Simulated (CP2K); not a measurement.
# C2H4BN (SMILES CC1=NB1) at GFN1-xTB

What is the energy difference between two shapes of C2H4BN at GFN1-xTB? Input form: an ASE script.

The calculation is run with CP2K 2026.2.

3 further runs of the same task are left out: 1 that didn't finish, 2 set aside as unsound or not needed.

### 1 Starting point

C2H4BN: 8 atoms, total charge 0, spin state singlet. As SMILES, `CC1=NB1`. The coordinates come from a GFN2-xTB relaxation.

Bond lengths: C1–C2 1.465 Å, C2–N3 1.308 Å, C2–B4 1.460 Å, N3–B4 1.441 Å, C1–H5 1.091 Å, C1–H6 1.089 Å, C1–H7 1.090 Å, B4–H8 1.148 Å. Some angles: C1–C2–N3 134.5°, C1–C2–B4 163.1°, N3–C2–B4 62.5°, C2–N3–B4 63.9°, C2–B4–N3 53.6°, C2–C1–H5 108.6°, C2–C1–H6 111.5°, C2–C1–H7 109.8°, C2–B4–H8 160.2°, N3–B4–H8 146.2°.

### 2 Energy and gradient at GFN1-xTB

Contents of cp2k_ase.py:

```python
import numpy as np
from ase import Atoms
from ase.calculators.cp2k import CP2K

atoms = Atoms(['C', 'C', 'N', 'B', 'H', 'H', 'H', 'H'],
              positions=[(0.259620, 1.133310, -0.164480),
                         (-0.148600, -0.250070, 0.089950),
                         (-1.188250, -0.809680, 0.652940),
                         (-0.181770, -1.708860, 0.146840),
                         (0.238850, 1.310670, -1.240590),
                         (-0.404490, 1.842420, 0.328030),
                         (1.284700, 1.284370, 0.174600),
                         (0.139940, -2.802150, 0.012720)])
atoms.set_cell([12.5, 14.6, 11.9])
atoms.center()
cp2k_input = """
&FORCE_EVAL
   METHOD QUICKSTEP
   &DFT
      CHARGE 0
      MULTIPLICITY 1
      ! Quickstep
      &QS
         METHOD XTB
         EPS_DEFAULT 1.0E-10
         &XTB
            GFN_TYPE 1
            CHECK_ATOMIC_CHARGES F
         &END XTB
      &END QS
      ! no periodic images
      &POISSON
         PERIODIC NONE
         POISSON_SOLVER ANALYTIC
      &END POISSON
      &SCF
         SCF_GUESS ATOMIC
         EPS_SCF 1.0E-07
         MAX_SCF 30
         &OT ON
            MINIMIZER DIIS
            PRECONDITIONER FULL_ALL
         &END OT
         &OUTER_SCF
            EPS_SCF 1.0E-07
            MAX_SCF 8
         &END OUTER_SCF
      &END SCF
      &PRINT
         &MOMENTS
            PERIODIC F
            REFERENCE COM
            MAX_MOMENT 1
         &END MOMENTS
         &MO_CUBES
            NLUMO 3
            NHOMO -1
            WRITE_CUBE F
         &END MO_CUBES
         &HIRSHFELD OFF
         &END HIRSHFELD
      &END PRINT
   &END DFT
   &SUBSYS
   &END SUBSYS
&END FORCE_EVAL
"""
calculator = CP2K(command="cp2k.psmp -s", label="gas", inp=cp2k_input, basis_set=None, basis_set_file=None, potential_file=None, pseudo_potential=None, xc=None, cutoff=None, max_scf=None, charge=None, uks=False,
            force_eval_method=None, print_level="LOW", poisson_solver=None, stress_tensor=False)
atoms.calc = calculator
e = atoms.get_potential_energy()
f = atoms.get_forces()
print(f"energy = {e:.6f} eV")
print("forces (eV/angstrom):")
for s, v in zip(atoms.get_chemical_symbols(), f):
    print(f"{s:2s} {v[0]:10.5f} {v[1]:10.5f} {v[2]:10.5f}")
```

On the command line:

```console
OMP_NUM_THREADS=1 python cp2k_ase.py
```

Standard output:

```text
energy = -296.582787 eV
forces (eV/angstrom):
C     0.01329    0.20629   -0.05114
C     0.60457   -0.59296   -0.28068
N    -0.86202    0.05408    0.44883
B     0.16128    0.39429   -0.09098
H    -0.00672    0.02707   -0.02393
H    -0.00963    0.06291    0.02507
H     0.00259    0.02330    0.02437
H     0.09664   -0.17498   -0.05153
```

gas.out:

```text
CP2K| version string:                                       CP2K version 2026.2
 CP2K| Input file name                                                   gas.inp

 GLOBAL| Basis set file name                                           BASIS_SET
 GLOBAL| Potential file name                                           POTENTIAL
 GLOBAL| Coordinate file name                                      __STD_INPUT__
 GLOBAL| Method name                                                        CP2K
 GLOBAL| Project name                                                        gas
 GLOBAL| Run type                                                   ENERGY_FORCE
 GLOBAL| FFT library                                                       FFTW3
 GLOBAL| Diagonalization library                                       ScaLAPACK
 GLOBAL| Global print level                                                  LOW
 GLOBAL| Total number of message passing processes                             1
 GLOBAL| Number of threads for this process                                    1
 GLOBAL| CPU model name                                                  UNKNOWN

 GENERATE|  Preliminary Number of Bonds generated:                             0
 GENERATE|  Achieved consistency in connectivity generation.

 *** WARNING in qs_kind_types.F:2330 :: Information provided in the input ***
[... 5 lines left out ...]
 *** WARNING in qs_kind_types.F:2330 :: Information provided in the input ***
[... 59 lines left out ...]
  Step     Update method      Time    Convergence         Total energy    Change
[... 9 lines left out ...]
  Core Hamiltonian energy:                                    -11.08010315560596
[... 1 line left out ...]
  Electronic energy:                                            0.01682918552615
[... 1 line left out ...]
  Dispersion energy:                                           -0.00190534623650
[... 4 lines left out ...]
  outer SCF iter =    1 RMS gradient =   0.99E-07 energy =        -10.8992173396
[... 2 lines left out ...]
 TB_DIPOLE| Dipole type                                             non-periodic
[... 1 line left out ...]
 TB_DIPOLE| Moment [a.u.]           0.72314847       0.23514331      -0.40321288
[... 1 line left out ...]
 TB_DIPOLE| Derivative [a.u.]       0.00000000       0.00000000       0.00000000
[... 34 lines left out ...]
 -------------------------------------------------------------------------------
```

It took 1.7 s on 1 thread of Arm Neoverse N1, shared host; peak memory 0.15 GiB.

### 3 The distorted shape, same level

Contents of cp2k_ase.py:

```python
import numpy as np
from ase import Atoms
from ase.calculators.cp2k import CP2K

atoms = Atoms(['C', 'C', 'N', 'B', 'H', 'H', 'H', 'H'],
              positions=[(0.290196, 1.152254, -0.189233),
                         (-0.105917, -0.249013, 0.083510),
                         (-1.159645, -0.833740, 0.679879),
                         (-0.185702, -1.721678, 0.187128),
                         (0.234970, 1.318236, -1.233586),
                         (-0.403980, 1.814623, 0.297592),
                         (1.279638, 1.286853, 0.174291),
                         (0.152110, -2.808506, 0.032980)])
atoms.set_cell([12.4, 14.6, 11.9])
atoms.center()
template = """
&FORCE_EVAL
    METHOD QUICKSTEP
    &DFT
        &QS
            METHOD XTB
            EPS_DEFAULT 1.0E-10
            &XTB
                GFN_TYPE 1
                CHECK_ATOMIC_CHARGES F
            &END XTB
        &END QS
        ! cluster boundary conditions
        &POISSON
            PERIODIC NONE
            POISSON_SOLVER ANALYTIC
        &END POISSON
        &SCF
            SCF_GUESS ATOMIC
            EPS_SCF 1.0E-07
            MAX_SCF 30
            &OT
                MINIMIZER DIIS
                PRECONDITIONER FULL_ALL
            &END OT
            &OUTER_SCF
                EPS_SCF 1.0E-07
                MAX_SCF 8
            &END OUTER_SCF
        &END SCF
        &PRINT
            &MOMENTS
                PERIODIC F
                REFERENCE COM
                MAX_MOMENT 1
            &END MOMENTS
            &MO_CUBES
                NLUMO 3
                NHOMO -1
                WRITE_CUBE F
            &END MO_CUBES
            &HIRSHFELD OFF
            &END HIRSHFELD
        &END PRINT
    &END DFT
    &SUBSYS
    &END SUBSYS
&END FORCE_EVAL
"""
cp2k = CP2K(command="cp2k.psmp -s", label="calc", inp=template, basis_set=None, basis_set_file=None, potential_file=None, pseudo_potential=None, xc=None, cutoff=None, max_scf=None, charge=None, uks=False,
            force_eval_method=None, print_level="LOW", poisson_solver=None, stress_tensor=False)
atoms.calc = cp2k
e = atoms.get_potential_energy()
f = atoms.get_forces()
print(f"energy = {e:.6f} eV")
print("forces (eV/angstrom):")
for s, v in zip(atoms.get_chemical_symbols(), f):
    print(f"{s:2s} {v[0]:10.5f} {v[1]:10.5f} {v[2]:10.5f}")
```

On the command line:

```console
OMP_NUM_THREADS=1 python cp2k_ase.py
```

Standard output:

```text
energy = -296.490531 eV
forces (eV/angstrom):
C    -1.02085   -0.99878    0.79141
C    -0.43766   -1.56047    0.24499
N    -0.33618    1.43678    0.13135
B     0.85847    0.37498   -0.51440
H     0.14145    0.16702   -1.10279
H    -0.20160    0.47637    0.29777
H     0.87132    0.28682    0.19480
H     0.12504   -0.18274   -0.04312
```

calc.out:

```text
CP2K| version string:                                       CP2K version 2026.2
 CP2K| Input file name                                                  calc.inp

 GLOBAL| Basis set file name                                           BASIS_SET
 GLOBAL| Potential file name                                           POTENTIAL
 GLOBAL| Coordinate file name                                      __STD_INPUT__
 GLOBAL| Method name                                                        CP2K
 GLOBAL| Project name                                                       calc
 GLOBAL| Run type                                                   ENERGY_FORCE
 GLOBAL| FFT library                                                       FFTW3
 GLOBAL| Diagonalization library                                       ScaLAPACK
 GLOBAL| Global print level                                                  LOW
 GLOBAL| Total number of message passing processes                             1
 GLOBAL| Number of threads for this process                                    1
 GLOBAL| CPU model name                                                  UNKNOWN

 GENERATE|  Preliminary Number of Bonds generated:                             0
 GENERATE|  Achieved consistency in connectivity generation.

 *** WARNING in qs_kind_types.F:2330 :: Information provided in the input ***
[... 5 lines left out ...]
 *** WARNING in qs_kind_types.F:2330 :: Information provided in the input ***
[... 59 lines left out ...]
  Step     Update method      Time    Convergence         Total energy    Change
[... 9 lines left out ...]
  Core Hamiltonian energy:                                    -11.07925239702831
[... 1 line left out ...]
  Electronic energy:                                            0.01663853740516
[... 1 line left out ...]
  Dispersion energy:                                           -0.00190301631443
[... 4 lines left out ...]
  outer SCF iter =    1 RMS gradient =   0.44E-07 energy =        -10.8958270011
[... 2 lines left out ...]
 TB_DIPOLE| Dipole type                                             non-periodic
[... 1 line left out ...]
 TB_DIPOLE| Moment [a.u.]           0.71147676       0.26618015      -0.40947239
[... 1 line left out ...]
 TB_DIPOLE| Derivative [a.u.]       0.00000000       0.00000000       0.00000000
[... 34 lines left out ...]
 -------------------------------------------------------------------------------
```

Run time: 1.7 s. Hardware: 1 thread of Arm Neoverse N1, shared host; peak memory 0.15 GiB.

### 4 What came out

Level: GFN1-xTB.

| quantity | value |
| --- | --- |
| first shape: total energy | -10.89922 Eh |
| first shape: dipole moment (from atomic charges alone) | 2.19 D |
| first shape: HOMO energy | -10.64 eV |
| first shape: dispersion energy | -5.00 kJ/mol |
| distorted shape: total energy | -10.89583 Eh |
| distorted shape: dipole moment (from atomic charges alone) | 2.19 D |
| distorted shape: HOMO energy | -10.66 eV |
| distorted shape: dispersion energy | -5.00 kJ/mol |
| energy change with the atoms displaced | 0.092 eV |

**Reading.** With the atoms displaced the energy rises by 0.09 eV (2.1 kcal/mol). The first shape isn't relaxed at this level, so the change isn't measured from a minimum. The dipole (first shape) comes from point charges on the atoms alone, without atomic dipoles, so it is partial. The dipole (distorted shape) comes from point charges on the atoms alone, without atomic dipoles, so it is partial.
